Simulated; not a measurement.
# Mg3Be: one candidate structure

Where does Mg3Be go from the start given, TiAl3 (D0_22) type (I4/mmm, No. 139)?

Computed with an electronic-structure code (DFT PBE, scalar-relativistic, plane waves, PAW, unless a step's input says otherwise).

## 1. Starting point

Symmetry: I4/mmm, No. 139, tetragonal system. Conventional cell: a = 3.851 Å, b = 3.851 Å, c = 8.603 Å, α = 90.00°, β = 90.00°, γ = 90.00°. Around Mg (site symmetry 4/mmm) lie 4 Be at 2.72 Å and 8 Mg at 2.89 Å. Mg (site symmetry -4m2) is surrounded by 8 Mg at 2.72 to 2.89 Å and 4 Be at 2.89 Å. Be (site symmetry 4/mmm) is surrounded by 12 Mg at 2.72 to 2.89 Å.

Coordinates:

```xyz
4
Lattice="-1.9257 1.9257 4.3017 1.9257 -1.9257 4.3017 1.9257 1.9257 -4.3017" Properties=species:S:1:pos:R:3 pbc="T T T"
Mg    0.0000    0.0000    4.3017
Mg    1.9257    0.0000    2.1508
Mg    0.0000    1.9257    2.1508
Be    0.0000    0.0000    0.0000
```

## 2. Quick check of gap, pressure and forces

Contents of input.yaml:

```yaml
crystal:
  lattice:
    - [-1.9257402345, 1.9257402345, 4.3016535108]
    - [1.9257402345, -1.9257402345, 4.3016535108]
    - [1.9257402345, 1.9257402345, -4.3016535108]
  atoms:
    - { symbol: Mg, position: [0.5, 0.5, 0.0] }
    - { symbol: Mg, position: [0.25, 0.75, 0.5] }
    - { symbol: Mg, position: [0.75, 0.25, 0.5] }
    - { symbol: Be, position: [0.0, 0.0, 0.0] }
basis:
  ecutwfc: 420
kpoints:
  mp_grid: { grid: [6, 6, 6] }
hamiltonian:
  xc: pbe
scf:
  occupations: { method: gaussian, width: 0.1 }
  lower_state_search: "off"
output:
  forces: true
  stress: true
  eigenvalues: true
```

On the command line:

```console
> dft run input.yaml --threads 1 --pin off --max-ram 2560MiB --backend cpu --events-out ev --progress --plain --runs-dir out
```

The log of the run, cut to the lines that bear on the results:

```text
[...]
SCF converged after 6 iterations
Free energy (F): -5862.577336 eV
[...]
E sigma→0 (E₀):  -5862.574213 eV
Entropy (-TS):   -0.006245 eV (-1.561 meV/atom)
Fermi energy:    7.576651 eV
[...]
--- Forces (eV/Å), atoms counted from 1 ---
  atom   1  Mg     0.00000000    -0.00000000     0.00000000
  atom   2  Mg     0.00000000    -0.00000000     0.00000000
  atom   3  Mg    -0.00000000    -0.00000000     0.00000000
  atom   4  Be     0.00000000     0.00000000    -0.00000000
[...]
--- Stress (GPa, compression-positive) ---
       12.560742       0.000000       0.000000
        0.000000      12.560742      -0.000000
        0.000000      -0.000000       7.350977
  P = ⅓ Tr σ = 10.8242 GPa (108.242 kbar)
--- Band table (eV; the first three rows and the last of 30) ---
  k-point 0: bands = ["-68.1810", "-68.1635", "-67.9074", "-34.9797", "-34.9797", "-34.9173", "-34.8977", "-34.8977", "-34.8923", "-34.6691", "-34.6542", "-34.6542", "-0.7888", "5.9868", "7.5097", "8.7597", "8.7597", "9.5629", "10.1576", "10.1576"]
[...]
```

It took 2.1 s on 1 thread of Arm Neoverse V1, shared host; peak memory 0.32 GiB.

From the probe: pressure 10.8 GPa, largest force 0.00 eV/Å, gap on this mesh none (metal). With stress or forces this large, a rough relaxation on a coarse mesh goes ahead of the careful one.

## 3. Coarse relaxation

Changes to input.yaml since step 2:

```diff
@@ -23 +23,6 @@
   eigenvalues: true
+relax:
+  adjacent_minimum: "off"
+  f_tol: 0.04
+  max_steps: 70
+  cell: { stress_tol: 0.4 }
```

On the command line:

```console
> dft run input.yaml --threads 1 --pin off --max-ram 2560MiB --backend cpu --events-out ev --progress --plain --runs-dir out
```

The log of the run:

```text
Warning: RAYON_NUM_THREADS=1 ignored (pool sized by the plan → 1); use --threads N
Engine: dft, aarch64-unknown-linux-gnu
Pseudopotentials: kind: paw
Pseudopotential: Mg, paw, valence charge 10, recommended cutoff 420 eV (normal), Mg.paw
Pseudopotential: Be, paw, valence charge 2, recommended cutoff 420 eV (normal), Be.paw
Functional definition: PBE
  parameter kappa = 0.804
  parameter beta = 0.06672455060314922
  exchange = pbe_x(kappa = kappa, mu = beta*pi^2/3)
  correlation = pbe_c(beta = beta)
Crystal: 4 atoms, lattice volume = 63.810 Å³
Basis set: ecut = 420 eV, 1299 PW (Γ), exchange–correlation on 72×72×72 points (8 copies of the dense FFT grid, shifted against one another)
Bands: 20, of which v1, the nominal top of the filled ones, is band 16 counted from 1 (15 counted from 0)
Symmetry: 16 space group operations
Space group: I4/mmm (ITA 139), of the structure as read, at distance tolerance 4.0e-5 Å
k-points: 30 of 216
Non-local potential: Mg, projectors of the file, l = 0: 3, l = 1: 2, l = 2: 1
Non-local potential: Be, projectors of the file, l = 0: 2, l = 1: 2, l = 2: 1
PAW form: soft (Blöchl's): semilocal exchange-correlation on the pseudo side does not see the compensation charge
PAW one-centre angular grid: Mg, 110 points (default); XC on 64 Gauss nodes
PAW one-centre angular grid: Be, 110 points (default); XC on 64 Gauss nodes
Initial density: superposition of atomic densities (neutral atoms: chi_scale 0, normalization atom), corrected by the library's trained network
Initial wavefunctions: pseudopotential atomic-orbital guess
Functional: x = pbe(κ = 0.804, μ = 0.2195149727645171), c = pbe(β = 0.06672455060314922)
SCF iter   1: F=—  HF=-5862.578284 eV  |F-HF|=—  |Δ(HF+E_count)|=         —  Δρ=1.29e-3  dr2=1.64e-3  ethr=1.77e-3  ⟨swp⟩=5.8  Hψ=2662  notcnv=0
preconditioner: auto → Kerker (q_TF=auto, 2.432 Å⁻¹)  [metal: Δε(μ)=0.079 eV  Ē_g=5.949 eV  σ=0.100 eV  W_gap=0.40  n_scr=14 (ndim 8)  ℏωp=13.1 eV  f_vac=0.000  D(μ)=1.22/eV (n_scr^D=10)]
SCF iter   2: F=—  HF=-5862.577535 eV  |F-HF|=—  |Δ(HF+E_count)|=   7.49e-4  Δρ=8.70e-4  dr2=7.16e-4  ethr=5.12e-6  ⟨swp⟩=2.0  Hψ=1122  notcnv=0
SCF iter   3: F=—  HF=-5862.577389 eV  |F-HF|=—  |Δ(HF+E_count)|=   1.46e-4  Δρ=3.83e-4  dr2=7.59e-5  ethr=2.24e-6  ⟨swp⟩=2.5  Hψ=1001  notcnv=0
SCF iter   4: F=—  HF=-5862.577346 eV  |F-HF|=—  |Δ(HF+E_count)|=   4.34e-5  Δρ=1.61e-4  dr2=1.22e-5  ethr=2.37e-7  ⟨swp⟩=3.0  Hψ=1134  notcnv=0
SCF iter   5: F=—  HF=-5862.577337 eV  |F-HF|=—  |Δ(HF+E_count)|=   8.73e-6  Δρ=5.77e-5  dr2=9.62e-7  ethr=3.81e-8  ⟨swp⟩=2.0  Hψ=1071  notcnv=0
SCF iter   6: F=-5862.577336 eV  HF=-5862.577336 eV  |F-HF|=1.35e-7  |Δ(HF+E_count)|=   1.07e-6  Δρ=1.60e-5  dr2=9.08e-8  ethr=3.13e-10  ⟨swp⟩=3.7  Hψ=2448  notcnv=0
SCF 1 converged in 6 iterations: F = -5862.577336 eV  dr2 = 9.08e-8
relax step   1: F+E_penalty+E_count = -5862.57733561 eV  Δ(F+E_penalty+E_count) = +0.000e0 eV  max|allowed force component| = 5.204e-18 eV/Å  Δτ_max = 0.0000 Å  P = +10.824 GPa  Ω = 63.810 Å³  (6 SCF iters, dr2 threshold 1.00e-7 eV, accepted)
Crystal: 4 atoms, lattice volume = 72.228 Å³
Basis set: ecut = 420 eV, 1395 PW (Γ), exchange–correlation on 72×72×72 points (8 copies of the dense FFT grid, shifted against one another)
Initial density: handed on by an earlier stage of this run
Initial wavefunctions: those handed on with the density
iter 1 solved again at ethr=6.21e-5 eV; its pass at ethr=3.10e-3 eV (dr2=1.99e-2 eV) is discarded
SCF iter   1: F=—  HF=-5862.937010 eV  |F-HF|=—  |Δ(HF+E_count)|=         —  Δρ=3.20e-3  dr2=1.97e-2  ethr=6.21e-5  ⟨swp⟩=1.0  Hψ=3570  notcnv=0
preconditioner: auto → Kerker (q_TF=auto, 2.382 Å⁻¹)  [metal: Δε(μ)=0.040 eV  Ē_g=5.511 eV  σ=0.100 eV  W_gap=0.22  n_scr=14 (ndim 8)  ℏωp=12.4 eV  f_vac=0.000  D(μ)=0.98/eV (n_scr^D=2)]
SCF iter   2: F=—  HF=-5862.930823 eV  |F-HF|=—  |Δ(HF+E_count)|=   6.19e-3  Δρ=2.08e-3  dr2=8.31e-3  ethr=6.17e-5  ⟨swp⟩=1.1  Hψ=604  notcnv=0
SCF iter   3: F=—  HF=-5862.927163 eV  |F-HF|=—  |Δ(HF+E_count)|=   3.66e-3  Δρ=3.88e-4  dr2=9.70e-5  ethr=2.60e-5  ⟨swp⟩=2.0  Hψ=718  notcnv=0
SCF iter   4: F=—  HF=-5862.927131 eV  |F-HF|=—  |Δ(HF+E_count)|=   3.22e-5  Δρ=1.36e-4  dr2=1.49e-5  ethr=3.03e-7  ⟨swp⟩=2.0  Hψ=928  notcnv=0
SCF iter   5: F=—  HF=-5862.927123 eV  |F-HF|=—  |Δ(HF+E_count)|=   7.20e-6  Δρ=3.46e-5  dr2=1.45e-6  ethr=4.65e-8  ⟨swp⟩=2.0  Hψ=1019  notcnv=0
SCF iter   6: F=-5862.927123 eV  HF=-5862.927123 eV  |F-HF|=4.38e-8  |Δ(HF+E_count)|=   5.90e-7  Δρ=7.92e-6  dr2=3.47e-8  ethr=1.25e-9  ⟨swp⟩=6.0  Hψ=2717  notcnv=0
SCF 2 converged in 6 iterations: F = -5862.927123 eV  dr2 = 3.47e-8
relax step   2: F+E_penalty+E_count = -5862.92712287 eV  Δ(F+E_penalty+E_count) = -3.498e-1 eV  max|allowed force component| = 8.890e-18 eV/Å  Δτ_max = 0.0000 Å  P = +2.440 GPa  Ω = 72.228 Å³  energy of the carried Pulay correction = -4.654e-4 eV  (6 SCF iters, dr2 threshold 4.00e-7 eV, accepted)
Crystal: 4 atoms, lattice volume = 75.006 Å³
Basis set: ecut = 420 eV, 1443 PW (Γ), exchange–correlation on 72×72×72 points (8 copies of the dense FFT grid, shifted against one another)
iter 1 solved again at ethr=2.99e-6 eV; its pass at ethr=3.10e-3 eV (dr2=9.56e-4 eV) is discarded
SCF iter   1: F=—  HF=-5862.966323 eV  |F-HF|=—  |Δ(HF+E_count)|=         —  Δρ=8.92e-4  dr2=9.60e-4  ethr=2.99e-6  ⟨swp⟩=2.0  Hψ=3581  notcnv=0
preconditioner: auto → Kerker (q_TF=auto, 2.367 Å⁻¹)  [metal: Δε(μ)=0.059 eV  Ē_g=5.382 eV  σ=0.100 eV  W_gap=0.32  n_scr=14 (ndim 8)  ℏωp=12.1 eV  f_vac=0.000  D(μ)=1.40/eV (n_scr^D=10)]
SCF iter   2: F=—  HF=-5862.966027 eV  |F-HF|=—  |Δ(HF+E_count)|=   2.97e-4  Δρ=5.96e-4  dr2=4.13e-4  ethr=2.99e-6  ⟨swp⟩=1.0  Hψ=602  notcnv=0
SCF iter   3: F=—  HF=-5862.965879 eV  |F-HF|=—  |Δ(HF+E_count)|=   1.48e-4  Δρ=1.24e-4  dr2=1.39e-5  ethr=1.29e-6  ⟨swp⟩=2.0  Hψ=715  notcnv=0
SCF iter   4: F=—  HF=-5862.965881 eV  |F-HF|=—  |Δ(HF+E_count)|=   2.10e-6  Δρ=2.49e-5  dr2=7.16e-7  ethr=4.36e-8  ⟨swp⟩=2.0  Hψ=711  notcnv=0
SCF iter   5: F=-5862.965880 eV  HF=-5862.965881 eV  |F-HF|=9.54e-8  |Δ(HF+E_count)|=   3.08e-7  Δρ=7.85e-6  dr2=1.36e-7  ethr=1.25e-9  ⟨swp⟩=5.0  Hψ=2617  notcnv=0
SCF 3 converged in 5 iterations: F = -5862.965880 eV  dr2 = 1.36e-7
relax step   3: F+E_penalty+E_count = -5862.96588046 eV  Δ(F+E_penalty+E_count) = -3.876e-2 eV  max|allowed force component| = 6.939e-18 eV/Å  Δτ_max = 0.0000 Å  P = +0.474 GPa  Ω = 75.006 Å³  energy of the carried Pulay correction = -6.063e-4 eV  (5 SCF iters, dr2 threshold 4.00e-7 eV, accepted)
Crystal: 4 atoms, lattice volume = 75.695 Å³
Basis set: ecut = 420 eV, 1475 PW (Γ), exchange–correlation on 72×72×72 points (8 copies of the dense FFT grid, shifted against one another)
iter 1 solved again at ethr=2.21e-7 eV; its pass at ethr=3.10e-3 eV (dr2=7.07e-5 eV) is discarded
SCF iter   1: F=—  HF=-5862.967686 eV  |F-HF|=—  |Δ(HF+E_count)|=         —  Δρ=2.30e-4  dr2=5.29e-5  ethr=2.21e-7  ⟨swp⟩=2.0  Hψ=3152  notcnv=0
preconditioner: auto → Kerker (q_TF=auto, 2.364 Å⁻¹)  [metal: Δε(μ)=0.036 eV  Ē_g=5.357 eV  σ=0.100 eV  W_gap=0.19  n_scr=14 (ndim 8)  ℏωp=12.1 eV  f_vac=0.000  D(μ)=1.44/eV (n_scr^D=10)]
SCF iter   2: F=—  HF=-5862.967677 eV  |F-HF|=—  |Δ(HF+E_count)|=   8.96e-6  Δρ=1.59e-4  dr2=2.49e-5  ethr=1.65e-7  ⟨swp⟩=1.0  Hψ=600  notcnv=0
SCF iter   3: F=—  HF=-5862.967671 eV  |F-HF|=—  |Δ(HF+E_count)|=   6.28e-6  Δρ=2.81e-5  dr2=6.67e-7  ethr=7.79e-8  ⟨swp⟩=2.0  Hψ=704  notcnv=0
SCF iter   4: F=-5862.967671 eV  HF=-5862.967671 eV  |F-HF|=1.84e-8  |Δ(HF+E_count)|=   1.35e-7  Δρ=4.30e-6  dr2=2.22e-8  ethr=1.25e-9  ⟨swp⟩=4.6  Hψ=2337  notcnv=0
SCF 4 converged in 4 iterations: F = -5862.967671 eV  dr2 = 2.22e-8
relax step   4: F+E_penalty+E_count = -5862.96767082 eV  Δ(F+E_penalty+E_count) = -1.790e-3 eV  max|allowed force component| = 6.505e-18 eV/Å  Δτ_max = 0.0000 Å  P = +0.045 GPa  Ω = 75.695 Å³  energy of the carried Pulay correction = -6.405e-4 eV  (4 SCF iters, dr2 threshold 4.00e-7 eV, accepted)
Initial wavefunctions: pseudopotential atomic-orbital guess (no wavefunctions were taken with the density)
iter 1 solved again at ethr=1.64e-7 eV; its pass at ethr=3.10e-3 eV (dr2=5.25e-5 eV) is discarded
SCF iter   1: F=—  HF=-5862.969022 eV  |F-HF|=—  |Δ(HF+E_count)|=         —  Δρ=1.07e-4  dr2=5.29e-7  ethr=1.64e-7  ⟨swp⟩=2.9  Hψ=4173  notcnv=0
preconditioner: auto → Kerker (q_TF=auto, 2.364 Å⁻¹)  [metal: Δε(μ)=0.038 eV  Ē_g=5.356 eV  σ=0.100 eV  W_gap=0.20  n_scr=14 (ndim 8)  ℏωp=12.1 eV  f_vac=0.000  D(μ)=1.44/eV (n_scr^D=10)]
SCF iter   2: F=—  HF=-5862.969044 eV  |F-HF|=—  |Δ(HF+E_count)|=   2.23e-5  Δρ=5.48e-5  dr2=1.36e-7  ethr=1.65e-9  ⟨swp⟩=2.3  Hψ=999  notcnv=0
SCF iter   3: F=—  HF=-5862.969050 eV  |F-HF|=—  |Δ(HF+E_count)|=   5.83e-6  Δρ=7.34e-6  dr2=4.04e-9  ethr=4.26e-10  ⟨swp⟩=3.0  Hψ=1103  notcnv=0
SCF iter   4: F=-5862.969050 eV  HF=-5862.969050 eV  |F-HF|=3.87e-10  |Δ(HF+E_count)|=   8.96e-8  Δρ=6.78e-7  dr2=2.50e-10  ethr=8.00e-12  ⟨swp⟩=4.3  Hψ=2157  notcnv=0
SCF 5 converged in 4 iterations: F = -5862.969050 eV  dr2 = 2.50e-10
relax step   5: F+E_penalty+E_count = -5862.96905013 eV  Δ(F+E_penalty+E_count) = -1.379e-3 eV  max|allowed force component| = 3.469e-18 eV/Å  Δτ_max = 0.0000 Å  P = +0.074 GPa  Ω = 75.695 Å³  stress off target by 1.90e-1 GPa  SCF on the basis re-selected at this cell (its energy is not comparable with the rows above)  (4 SCF iters)
basis re-selected at this cell: Δ(F+E_penalty+E_count) = -1.379e-3 eV, ΔP = +0.029 GPa vs the last step (what re-selecting the basis moved, of the pressure what is left beyond the Pulay correction that the steps carried, after the strain that the cell walked since its last selection, with what the two solves' SCF thresholds leave and, on support functions, any second-order correction that the steps lacked; it is no measure of the basis error at this ecutwfc). This SCF's stress stands 1.90e-1 GPa from its target on what of the cell is left free (relax.cell.stress_tol is 4.00e-1 GPa) and its largest allowed force component is 3.47e-18 eV/Å (relax.f_tol is 4.00e-2 eV/Å): within both
SCF converged after 4 iterations
Free energy (F): -5862.969050 eV
Harris-Foulkes:  -5862.969050 eV  (|F-HF|=3.87e-10)
Internal energy: -5862.961856 eV  (E = F + TS)
E sigma→0 (E₀):  -5862.965453 eV
Entropy (-TS):   -0.007194 eV (-1.798 meV/atom)
Fermi energy:    5.955668 eV
--- Per-component energies (eV) ---
  E_band       = -1054.140353
  E_kinetic    = 241.563965
  E_local      = -4970.864452  (includes V_loc(G=0)·N_el)
  E_nonlocal   = 291.511534
  E_hartree    = 1798.652785
  E_xc         = -103.872812
  E_vxc        = -129.324191  (∫ρ·V_xc dr)
  E_paw        = -936.142660  (= ΣΔE_a)
  E_vpaw       = -84.332789  (= ΣTr[D̂ρ^β])
  E_aug_tail   = -0.000008  (compensation charges beyond the density's cutoff)
  E_ewald      = -2183.810209
  E_smearing   = -0.007194  (= −TS)
  E_closure    = -0.000000  (closes the sum)
  Σ components = -5862.969050   (vs F -5862.969050, Δ=0.00e0)
--- Forces (eV/Å), atoms counted from 1 ---
  atom   1  Mg     0.00000000     0.00000000     0.00000000
  atom   2  Mg    -0.00000000     0.00000000     0.00000000
  atom   3  Mg     0.00000000     0.00000000     0.00000000
  atom   4  Be    -0.00000000     0.00000000     0.00000000
  max |Σ_I F_I| component: 8.67e-19 eV/Å
--- Stress (GPa, compression-positive) ---
        0.189802       0.000000      -0.000000
        0.000000       0.189802       0.000000
        0.000000       0.000000      -0.157883
  P = ⅓ Tr σ = 0.0739 GPa (0.739 kbar)
--- Band table (eV; the first three rows and the last of 30) ---
  k-point 0: bands = ["-69.9100", "-69.9037", "-69.7589", "-36.6857", "-36.6857", "-36.6549", "-36.6484", "-36.6484", "-36.6436", "-36.5194", "-36.5070", "-36.5070", "-1.5478", "5.0704", "6.4036", "7.0351", "7.0351", "7.8672", "8.1380", "8.1380"]
  k-point 1: bands = ["-69.9092", "-69.9044", "-69.7589", "-36.6873", "-36.6754", "-36.6589", "-36.6530", "-36.6475", "-36.6450", "-36.5198", "-36.5073", "-36.5068", "-1.0800", "5.3467", "5.6389", "5.9217", "5.9591", "6.8560", "6.9134", "9.8350"]
  k-point 2: bands = ["-69.9076", "-69.9060", "-69.7589", "-36.6905", "-36.6799", "-36.6549", "-36.6492", "-36.6481", "-36.6455", "-36.5206", "-36.5078", "-36.5062", "0.3046", "4.3866", "4.4134", "4.7556", "5.6189", "5.7281", "6.8470", "8.5754"]
  k-point 29: bands = ["-69.9100", "-69.9037", "-69.7590", "-36.6865", "-36.6865", "-36.6518", "-36.6480", "-36.6480", "-36.6433", "-36.5229", "-36.5067", "-36.5067", "0.3035", "0.3342", "5.7968", "5.7968", "6.9875", "7.9882", "11.4177", "12.2545"]
--- Relaxed structure (4 steps of the walk, 4 accepted, 1 SCFs on fresh bases) ---
  F+E_penalty+E_count = -5862.96905013 eV   max|allowed force component| = 3.469e-18 eV/Å   (the final SCF, on the basis selected at the relaxed cell)
  cell:  # Å, volume = 75.6946 Å³
    - [-2.0766444258440013, 2.0766444258440013, 4.388140779475744]
    - [2.0766444258440013, -2.0766444258440013, 4.388140779475744]
    - [2.0766444258440013, 2.0766444258440013, -4.388140779475744]
  atoms:
    - { symbol: Mg, position: [0.5, 0.5, 4.229256738939187e-34] }
    - { symbol: Mg, position: [0.25, 0.75, 0.5] }
    - { symbol: Mg, position: [0.75, 0.25, 0.5] }
    - { symbol: Be, position: [1.3891607282320295e-34, 5.611744634186275e-34, 4.090734980938905e-34] }
```

Run time: 11 s. Hardware: 1 thread of Arm Neoverse V1, shared host; peak memory 0.35 GiB.

Relaxation path:

| step | E - E(step 1) (eV/cell) | largest force component (eV/Å) | pressure (GPa) | volume (Å³) |
| --- | --- | --- | --- | --- |
| 1 | 0.0000 | 0.0000 | 10.82 | 63.81 |
| 2 | -0.3498 | 0.0000 | 2.44 | 72.23 |
| 3 | -0.3885 | 0.0000 | 0.47 | 75.01 |
| 4 | -0.3903 | 0.0000 | 0.04 | 75.69 |
| 5 | -0.3917 | 0.0000 | 0.07 | 75.69 |

Step 1 is the start. Step 5 repeats the geometry before it on a plane-wave basis chosen anew for that cell, so its energy need not be comparable with the rows above.

Lengths and angles in the start's conventional setting:

|  | before | after | change |
| --- | --- | --- | --- |
| a (Å) | 3.851 | 4.153 | +7.8 % |
| b (Å) | 3.851 | 4.153 | +7.8 % |
| c (Å) | 8.603 | 8.776 | +2.0 % |
| volume (Å³/atom) | 15.95 | 18.92 | +18.6 % |
| shortest distance (Å) | 2.723 | 2.937 | +7.8 % |
| space group (0.01 Å) | I4/mmm | I4/mmm | same |

Forces and stress were held to the start's 16 operations: a distortion of lower symmetry was not tested.

[end of part 1 of 2]
